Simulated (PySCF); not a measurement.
# C5H9F3O: a tour of settings

Which settings matter for C5H9F3O (`COCCCC(F)(F)F`)?

Programs: PySCF 2.14.0, with density-fitted response routines of our own. Each step states its level of theory. These are calculated values for one molecule in the gas phase, unless marked as measured. Atoms count from 0, in the outputs and in this text.

**1. Starting geometry**

18 atoms, charge 0, multiplicity 1; geometry from: GFN2-xTB.

Bonds of the start (Å): C0–O1 1.40, O1–C2 1.41, C2–C3 1.53, C3–C4 1.53, C4–C5 1.51, C5–F6 1.34, C5–F7 1.34, C5–F8 1.34, C0–H9 1.09, C0–H10 1.10, C0–H11 1.10, C2–H12 1.10, C2–H13 1.10, C3–H14 1.09, C3–H15 1.09, C4–H16 1.09, C4–H17 1.09.

**2. Shielding tensors: PBE0/pcSseg-1**

What the job is given:

```
{"job": {"kind": "nmr", "xc": "PBE0", "basis": "pcSseg-1"}, "charge": 0, "multiplicity": 1}
C     -2.550369     0.641605     0.772170
O     -1.377072     0.794976     0.017426
C     -0.866681    -0.428859    -0.463567
C      0.430985    -0.147974    -1.217391
C      1.493532     0.503557    -0.328973
C      2.165920    -0.473094     0.613238
F      1.368129    -0.920446     1.593779
F      2.630089    -1.564734    -0.018512
F      3.226141     0.084940     1.223645
H     -2.849263     1.638473     1.089603
H     -3.352751     0.192907     0.173283
H     -2.374447     0.012319     1.653319
H     -1.592618    -0.897291    -1.146613
H     -0.697003    -1.121344     0.373257
H      0.206562     0.541719    -2.031192
H      0.810502    -1.077704    -1.642724
H      2.285722     0.936184    -0.942182
H      1.033862     1.291085     0.269780
```

Level: GIAO PBE0/pcSseg-1 NMR shielding, non-relativistic, gas phase.

The run is started by

```console
OMP_NUM_THREADS=1 python probes_run.py task.json out
```

This one command runs all jobs of the session in turn.

What it wrote:

```text
coarse grid: 15360 points
cycle   1  E = -569.8066539600  dE =  1.201e+00  |g| = 9.885e-01  |ddm| = 3.529e+00
cycle   2  E = -569.6397654744  dE =  1.669e-01  |g| = 1.449e+00  |ddm| = 1.438e+00
cycle   3  E = -569.9740735713  dE = -3.343e-01  |g| = 7.725e-02  |ddm| = 9.185e-01
cycle   4  E = -569.9748524154  dE = -7.788e-04  |g| = 4.694e-02  |ddm| = 7.752e-02
cycle   5  E = -569.9752808092  dE = -4.284e-04  |g| = 8.709e-03  |ddm| = 3.553e-02
cycle   6  E = -569.9752910306  dE = -1.022e-05  |g| = 3.400e-03  |ddm| = 6.842e-03
cycle   7  E = -569.9752932160  dE = -2.185e-06  |g| = 3.402e-04  |ddm| = 2.715e-03
final grid: 150408 points
cycle   8  E = -570.0595427218  dE = -5.266e-05  |g| = 1.192e-02  |ddm| = 2.591e-02
cycle   9  E = -570.0595212972  dE =  2.142e-05  |g| = 1.648e-02  |ddm| = 1.684e-02
cycle  10  E = -570.0595703840  dE = -4.909e-05  |g| = 1.342e-03  |ddm| = 9.938e-03
cycle  11  E = -570.0595707611  dE = -3.771e-07  |g| = 2.394e-04  |ddm| = 1.355e-03
cycle  12  E = -570.0595707708  dE = -9.688e-09  |g| = 1.042e-04  |ddm| = 2.400e-04
cycle  13  E = -570.0595707723  dE = -1.519e-09  |g| = 2.360e-05  |ddm| = 6.645e-05
cycle  14  E = -570.0595707724  dE = -9.641e-11  |g| = 4.775e-06  |ddm| = 1.727e-05
converged SCF energy = -570.0595707724

GIAO shielding tensors (ppm)
atom      isotropic    diamagn.    paramagn.     s11        s22        s33       span
  0 C      125.517     243.062    -117.545     94.297     98.250    184.005     89.709
  1 O      314.394     399.275     -84.881    284.984    314.983    343.215     58.231
  2 C      114.398     247.995    -133.596     85.239     97.097    160.859     75.621
  3 C      159.507     248.806     -89.299    151.320    157.023    170.179     18.859
  4 C      154.841     250.874     -96.033    138.747    149.612    176.164     37.417
  5 C       50.227     242.642    -192.415     45.348     46.981     58.353     13.005
  6 F      252.659     477.892    -225.233    167.806    253.344    336.825    169.019
  7 F      261.102     473.412    -212.311    167.901    269.531    345.872    177.971
  8 F      244.928     469.658    -224.730    153.502    238.951    342.332    188.829
  9 H       27.752      28.300      -0.548     23.722     25.088     34.446     10.724
 10 H       28.318      28.100       0.219     24.447     25.716     34.791     10.344
 11 H       28.328      29.369      -1.041     24.178     26.579     34.226     10.047
 12 H       28.283      31.287      -3.003     24.234     27.802     32.814      8.579
 13 H       28.081      32.924      -4.843     24.231     28.807     31.205      6.974
 14 H       29.862      31.075      -1.213     24.961     28.305     36.321     11.360
 15 H       29.890      31.025      -1.135     25.004     29.486     35.180     10.176
 16 H       29.799      28.961       0.837     24.630     29.176     35.590     10.959
 17 H       28.953      31.540      -2.587     24.463     29.732     32.664      8.202
```

Run time: 1.7 min. Hardware: 1 thread, shared host.

The references, computed at this level on geometries of the same kind, shield at (ppm): 1H TMS 31.72, 13C TMS 186.9, 19F CFCl3 170.9, 17O H2O 336.1. Their shielding less the atom's gives the shift. The references are single molecules in the gas phase, so shifts against H2O, NH3, PH3, H3PO4 or CFCl3 are not on the usual liquid scales and can be off by tens of ppm. Atoms listed in one row are averaged.

| atoms | environment | σ (ppm) | δ (ppm) | δ scaled to CDCl3 |
| --- | --- | --- | --- | --- |
| C5 | CF3 carbon | 50.2 | 136.7 | 131.5 |
| C2 | sp3 CH2 bonded to O | 114.4 | 72.5 | 68.9 |
| C0 | methyl carbon bonded to O | 125.5 | 61.4 | 58.0 |
| C4 | sp3 CH2 | 154.8 | 32.1 | 29.4 |
| C3 | sp3 CH2 | 159.5 | 27.4 | 24.8 |
| H9, H10, H11 | hydrogen on a methyl carbon bonded to O | 28.13 | 3.58 | 3.48 |
| H12, H13 | hydrogen on an sp3 CH2 bonded to O | 28.18 | 3.53 | 3.44 |
| H16, H17 | hydrogen on an sp3 CH2 | 29.38 | 2.34 | 2.31 |
| H14, H15 | hydrogen on an sp3 CH2 | 29.88 | 1.84 | 1.84 |
| O1 | ether oxygen | 314.4 | 21.7 | – |
| F6, F7, F8 | fluorine of a CF3 group | 252.9 | -82.0 | – |

The scaled column applies a straight-line fit of computed shieldings to shifts measured in CDCl3, and one for carbons that bear F (root-mean-square error 0.16 ppm for H, 1.9 ppm for C).

The run also stored atomic charges by several schemes (e):

| atoms | Mulliken | IAO | Hirshfeld | ESP fit |
| --- | --- | --- | --- | --- |
| C0 | -0.02 | -0.20 | -0.04 | -0.23 |
| O1 | -0.53 | -0.40 | -0.14 | -0.27 |
| C2 | 0.05 | -0.05 | 0.00 | 0.12 |
| C3 | -0.26 | -0.26 | -0.07 | -0.21 |
| C4 | -0.30 | -0.31 | -0.09 | -0.20 |
| C5 | 0.77 | 0.81 | 0.26 | 0.60 |
| F6, F7, F8 | -0.28 | -0.29 | -0.10 | -0.21 |

Mayer bond orders: C0–O1 0.93, O1–C2 0.91, C2–C3 1.05, C3–C4 1.03, C4–C5 1.02, C5–F6 0.99, C5–F7 0.99, C5–F8 0.99.

Orbitals, density, ELF and potential are computed afterwards from the orbital file.

Frontier orbitals at PBE0/pcSseg-1, with the share of their density that lies nearest to each atom:

| orbital | energy (eV) | lies on |
| --- | --- | --- |
| HOMO | -7.58 | O1 63 %; 4 H atoms about 7 % each |
| LUMO | 1.45 | H12 16 %; H10, H14, H16 about 11 % each; H11 8 % |

ELF in a plane through or near 5 of the atoms.

Ten even steps from ' ' (0.00) to '@' (1.00):
```
                                                        
                                                        
                                                        
                    ....                                
          ..--::    ==++--..        --++--              
        ..==**==  ..##%%**--      ++@@@@@@++            
        ::++**++::==##%%%%==      ++@@@@@@##            
          ::::----::##**++..      ::@@@@@@++            
              --..====::    ....    **%%##==::..        
          ..--++**====..    **++--..::++%%@@@@##..      
          --**++--......::==++::----  --@@@@@@@@==      
          ..----..  ..==++##++++--++    %%@@@@@@::      
                    **@@##**##**@@%%--  ..%%%%==        
                  ==@@@@@@++--**@@@@##      ..          
                  **@@@@%%--  ..##@@**                  
                  ..****--..    ..--..                  
                                                        
                                                        
                                                        
                                                        
```
The map spans 11.9 Å across and 9.0 Å up, centred on the molecule. Atoms in the plane (x, y in Å): C2 (0.7, -0.6), C5 (-2.1, 0.8), H10 (3.3, -0.2), H11 (2.5, 1.4), H15 (-1.1, -1.7).

log10 of the density (e/Å³) in the same plane.

Ten even steps from '0' (-4.0) to '9' (1.2):
```
0000000000000000000000000000
0000000000000000000000000000
0000001111111000000000000000
0000123333443200112221100000
0001345545555421233433210000
0002456656776532345554320000
0002467777887533456775431000
0002456778876544457876532100
0002456789765555556776543100
0002456777765567666777653200
0001356776666678766677653200
0000345655667789875566543100
0000134445677777775445432100
0000012345687766765433321000
0000000134566655554321100000
0000000123455443433210000000
0000000012333332221100000000
0000000001222211100000000000
0000000000000000000000000000
0000000000000000000000000000
```
The map spans 11.9 Å across and 9.0 Å up, centred on the molecule. Atoms in the plane (x, y in Å): C2 (0.7, -0.6), C5 (-2.1, 0.8), H10 (3.3, -0.2), H11 (2.5, 1.4), H15 (-1.1, -1.7).

On the surface of density 0.002 e/bohr³ the electrostatic potential runs from -1.07 V near O1 to 0.90 V near H16.

**3. TDDFT and polarisability: PBE0/def2-SVPD**

Settings changed since step 2:

```diff
@@ -1,2 +1,2 @@
-{"job": {"kind": "nmr", "xc": "PBE0", "basis": "pcSseg-1"}, "charge": 0, "multiplicity": 1}
+{"job": {"kind": "uv", "xc": "PBE0", "basis": "def2-SVPD", "nstates": 6, "ntriplets": 2}, "charge": 0, "multiplicity": 1}
 C     -2.550369     0.641605     0.772170
```

Method: TDDFT PBE0/def2-SVPD, vertical, gas phase, core orbitals frozen in the response.

What it wrote:

```text
coarse grid: 15360 points
cycle   1  E = -569.4796678351  dE =  1.131e+00  |g| = 9.296e-01  |ddm| = 5.291e+00
cycle   2  E = -569.3173698212  dE =  1.623e-01  |g| = 1.368e+00  |ddm| = 2.148e+00
cycle   3  E = -569.6365076333  dE = -3.191e-01  |g| = 8.818e-02  |ddm| = 1.286e+00
cycle   4  E = -569.6376014507  dE = -1.094e-03  |g| = 4.919e-02  |ddm| = 1.353e-01
cycle   5  E = -569.6380618849  dE = -4.604e-04  |g| = 1.004e-02  |ddm| = 5.396e-02
cycle   6  E = -569.6380774979  dE = -1.561e-05  |g| = 3.263e-03  |ddm| = 1.205e-02
cycle   7  E = -569.6380797381  dE = -2.240e-06  |g| = 3.586e-04  |ddm| = 4.389e-03
final grid: 150408 points
cycle   8  E = -569.7225385847  dE = -5.277e-05  |g| = 1.143e-02  |ddm| = 1.364e-01
cycle   9  E = -569.7225175009  dE =  2.108e-05  |g| = 1.584e-02  |ddm| = 2.829e-02
cycle  10  E = -569.7225649498  dE = -4.745e-05  |g| = 1.361e-03  |ddm| = 1.461e-02
cycle  11  E = -569.7225653630  dE = -4.132e-07  |g| = 2.459e-04  |ddm| = 1.805e-03
cycle  12  E = -569.7225653733  dE = -1.036e-08  |g| = 1.101e-04  |ddm| = 3.969e-04
cycle  13  E = -569.7225653752  dE = -1.920e-09  |g| = 2.495e-05  |ddm| = 1.183e-04
cycle  14  E = -569.7225653754  dE = -1.173e-10  |g| = 4.882e-06  |ddm| = 3.923e-05
converged SCF energy = -569.7225653754

Static polarisability (au): isotropic 69.082, principal 62.881 66.231 78.135

Singlet excitations
state   eV       nm        f      main configurations
  1   7.1046    174.5   0.02289   H->L 0.93
  2   7.7289    160.4   0.01009   H->L+1 0.89
  3   7.9124    156.7   0.02304   H->L+2 0.83
  4   8.2178    150.9   0.02262   H->L+3 0.87
  5   8.3548    148.4   0.00197   H->L+4 0.76, H->L+7 0.09
  6   8.7659    141.4   0.00684   H->L+5 0.42, H->L+7 0.33, H->L+6 0.09

Triplet excitations (Tamm-Dancoff, eV): 6.9271 7.6188
```

Wall time 2.5 min (1 thread, shared host).

The orbitals next to the gap, with their largest atomic shares:

| orbital | eV | atoms |
| --- | --- | --- |
| HOMO−3 | -10.16 | C3 20 %, C2 18 %, C4 14 % |
| HOMO−2 | -10.05 | C3 19 %, C4 13 %, H14 11 % |
| HOMO−1 | -9.33 | O1 46 %, C2 14 %, C0 10 % |
| HOMO | -7.70 | O1 59 %, C2 10 %, C0 10 % |
| LUMO | 0.64 | C0 16 %, C2 11 %, C3 8 % |
| LUMO+1 | 1.07 | C0 17 %, H16 9 %, H14 9 % |
| LUMO+2 | 1.32 | O1 13 %, H12 12 %, H17 11 % |

With each of the 6 states as a Gaussian band of 0.4 eV half-width at 1/e, the curve within the window shown has maxima at 173 nm (ε 990), 155 nm (ε 1,900) L/(mol cm). Beyond the last state computed it falls off for lack of states. The curve at chosen wavelengths:

nm, ε (L/mol/cm) and a bar:
```
      137        172 #
      139        279 ###
      141        406 #####
      143        564 ########
      145        777 ###########
      148       1203 ###################
      150       1499 ########################
      152       1736 ############################
      154       1864 ##############################
      156       1861 ##############################
      158       1739 ############################
      160       1534 ########################
      162       1304 ####################
      165       1034 ################
      167        951 ##############
      169        941 ##############
      171        968 ###############
      173        991 ###############
      175        974 ###############
      177        904 #############
      179        786 ###########
      182        564 ########
      184        418 #####
      186        292 ###
      188        193 #
      190        121
```

Leading natural transition orbitals of singlet state 3: the hole lies on O1 62 %; 4 H atoms about 7 % each; the particle on H12, H17 about 19 % each; H13, H15, H16 about 8 % each; O1 7 %.

Leading natural transition orbitals of singlet state 1: the hole lies on O1 63 %; 4 H atoms about 7 % each; the particle on H10, H11, H12 about 14 % each; H9 12 %; H13, H14 about 7 % each.

Further results of this job:

| property | computed |
| --- | --- |
| dipole moment (D) | 2.42 |
| polarisability (Å³) | 10.24 |
| HOMO–LUMO gap (eV) | 8.33 |
| −ε(HOMO) (eV) | 7.70 |

**4. NMR shieldings: PW91/pcSseg-0**

Settings changed since step 3:

```diff
@@ -1,2 +1,2 @@
-{"job": {"kind": "uv", "xc": "PBE0", "basis": "def2-SVPD", "nstates": 6, "ntriplets": 2}, "charge": 0, "multiplicity": 1}
+{"job": {"kind": "nmr", "xc": "PW91", "basis": "pcSseg-0", "pop": false}, "charge": 0, "multiplicity": 1}
 C     -2.550369     0.641605     0.772170
```

With the program's defaults for keys left out, this is: GIAO PW91/pcSseg-0 NMR shielding, non-relativistic, gas phase.

What it wrote:

```text
coarse grid: 15360 points
cycle   1  E = -569.1746924582  dE =  1.036e+00  |g| = 1.009e+00  |ddm| = 4.068e+00
cycle   2  E = -568.6712357143  dE =  5.035e-01  |g| = 1.985e+00  |ddm| = 3.209e+00
cycle   3  E = -569.3721694610  dE = -7.009e-01  |g| = 1.359e-01  |ddm| = 2.186e+00
cycle   4  E = -569.3752617994  dE = -3.092e-03  |g| = 7.594e-02  |ddm| = 2.117e-01
cycle   5  E = -569.3762893228  dE = -1.028e-03  |g| = 1.669e-02  |ddm| = 7.411e-02
cycle   6  E = -569.3763422824  dE = -5.296e-05  |g| = 5.241e-03  |ddm| = 2.029e-02
cycle   7  E = -569.3763481678  dE = -5.885e-06  |g| = 8.799e-04  |ddm| = 7.074e-03
final grid: 150408 points
cycle   8  E = -569.2281765272  dE = -3.530e-05  |g| = 7.868e-03  |ddm| = 3.294e-02
cycle   9  E = -569.2281584637  dE =  1.806e-05  |g| = 1.183e-02  |ddm| = 1.960e-02
cycle  10  E = -569.2281912403  dE = -3.278e-05  |g| = 1.457e-03  |ddm| = 1.207e-02
cycle  11  E = -569.2281915873  dE = -3.470e-07  |g| = 2.861e-04  |ddm| = 1.853e-03
cycle  12  E = -569.2281916043  dE = -1.694e-08  |g| = 6.888e-05  |ddm| = 4.359e-04
cycle  13  E = -569.2281916050  dE = -7.578e-10  |g| = 1.701e-05  |ddm| = 8.781e-05
converged SCF energy = -569.2281916050

GIAO shielding tensors (ppm)
atom      isotropic    diamagn.    paramagn.     s11        s22        s33       span
  0 C      124.081     243.664    -119.583     89.712     96.630    185.901     96.189
  1 O      311.696     397.305     -85.609    289.584    306.346    339.158     49.574
  2 C      112.799     246.070    -133.270     80.798     92.908    164.692     83.895
  3 C      160.133     245.578     -85.445    149.680    157.520    173.199     23.519
  4 C      154.219     247.979     -93.760    135.952    147.653    179.053     43.101
  5 C       32.473     248.025    -215.552     29.920     32.833     34.666      4.746
  6 F      243.842     480.358    -236.516    155.581    257.855    318.090    162.509
  7 F      251.133     475.040    -223.908    155.146    271.350    326.902    171.756
  8 F      234.218     468.671    -234.452    140.897    246.891    314.867    173.970
  9 H       28.829      28.009       0.819     24.639     26.181     35.666     11.027
 10 H       29.548      28.056       1.492     25.639     27.033     35.974     10.335
 11 H       29.546      28.102       1.444     25.338     27.889     35.409     10.070
 12 H       29.597      31.127      -1.530     25.569     29.208     34.013      8.443
 13 H       29.347      30.230      -0.883     25.432     30.189     32.421      6.989
 14 H       30.850      31.094      -0.244     25.974     29.441     37.134     11.161
 15 H       31.098      31.193      -0.096     26.306     30.741     36.246      9.940
 16 H       30.879      30.533       0.346     25.712     30.520     36.405     10.694
 17 H       29.938      29.262       0.676     25.399     30.954     33.461      8.063
```

Wall time 40 s (1 thread, shared host).

Key values: δ C5 157.7, C2 77.4, C0 66.1, C4 36.0, H9 3.82, H12 3.65 ppm (means over like atoms).

**5. NMR shieldings: HSE06/pcseg-1**

Settings changed since step 4:

```diff
@@ -1,2 +1,2 @@
-{"job": {"kind": "nmr", "xc": "PW91", "basis": "pcSseg-0", "pop": false}, "charge": 0, "multiplicity": 1}
+{"job": {"kind": "nmr", "xc": "HSE06", "basis": "pcseg-1", "pop": false, "scf": {"aux": "def2-universal-jkfit"}}, "charge": 0, "multiplicity": 1}
 C     -2.550369     0.641605     0.772170
```

Level: GIAO HSE06/pcseg-1 NMR shielding, non-relativistic, gas phase.

What it wrote:

```text
final grid: 150408 points
cycle   1  E = -569.8960663306  dE =  1.153e+00  |g| = 8.923e-01  |ddm| = 3.953e+00
cycle   2  E = -569.7216512707  dE =  1.744e-01  |g| = 1.359e+00  |ddm| = 1.633e+00
cycle   3  E = -570.0422736574  dE = -3.206e-01  |g| = 8.561e-02  |ddm| = 1.067e+00
cycle   4  E = -570.0433206145  dE = -1.047e-03  |g| = 4.764e-02  |ddm| = 1.016e-01
cycle   5  E = -570.0437810945  dE = -4.605e-04  |g| = 9.107e-03  |ddm| = 4.300e-02
cycle   6  E = -570.0437930919  dE = -1.200e-05  |g| = 3.578e-03  |ddm| = 9.008e-03
cycle   7  E = -570.0437957534  dE = -2.661e-06  |g| = 3.536e-04  |ddm| = 3.414e-03
cycle   8  E = -570.0437957803  dE = -2.695e-08  |g| = 1.214e-04  |ddm| = 4.402e-04
cycle   9  E = -570.0437957835  dE = -3.155e-09  |g| = 3.432e-05  |ddm| = 1.222e-04
cycle  10  E = -570.0437957838  dE = -2.856e-10  |g| = 5.500e-06  |ddm| = 3.843e-05
converged SCF energy = -570.0437957838

GIAO shielding tensors (ppm)
atom      isotropic    diamagn.    paramagn.     s11        s22        s33       span
  0 C      134.585     242.374    -107.789    102.903    108.286    192.566     89.664
  1 O      317.672     400.737     -83.065    290.946    321.571    340.500     49.554
  2 C      122.624     247.534    -124.909     93.066    105.191    169.617     76.551
  3 C      166.694     248.286     -81.591    156.703    164.140    179.241     22.538
  4 C      163.121     250.237     -87.116    145.438    158.178    185.746     40.308
  5 C       56.341     242.440    -186.098     51.816     52.923     64.285     12.469
  6 F      261.493     478.185    -216.692    180.233    262.737    341.510    161.276
  7 F      270.616     473.885    -203.269    180.446    278.910    352.493    172.047
  8 F      254.882     470.406    -215.524    165.585    249.051    350.010    184.425
  9 H       27.835      28.214      -0.380     23.816     25.184     34.505     10.688
 10 H       28.415      27.985       0.431     24.537     25.801     34.908     10.371
 11 H       28.428      29.178      -0.750     24.271     26.677     34.337     10.066
 12 H       28.415      31.264      -2.848     24.382     27.964     32.899      8.518
 13 H       28.208      32.670      -4.462     24.363     28.965     31.295      6.932
 14 H       30.003      31.081      -1.078     25.250     28.419     36.341     11.091
 15 H       30.034      30.984      -0.950     25.227     29.705     35.169      9.942
 16 H       29.920      29.053       0.867     24.843     29.315     35.602     10.759
 17 H       29.090      31.256      -2.165     24.663     29.918     32.690      8.026
```

Run time: 1.9 min. Hardware: 1 thread, shared host.

Key values: δ C5 140.0, C2 73.8, C0 61.8, C4 33.3, H9 3.64, H12 3.56 ppm (means over like atoms).

[end of part 1 of 2]

Hardware for the timed runs behind this: one thread of Arm Neoverse V2. The machines were shared with other jobs.
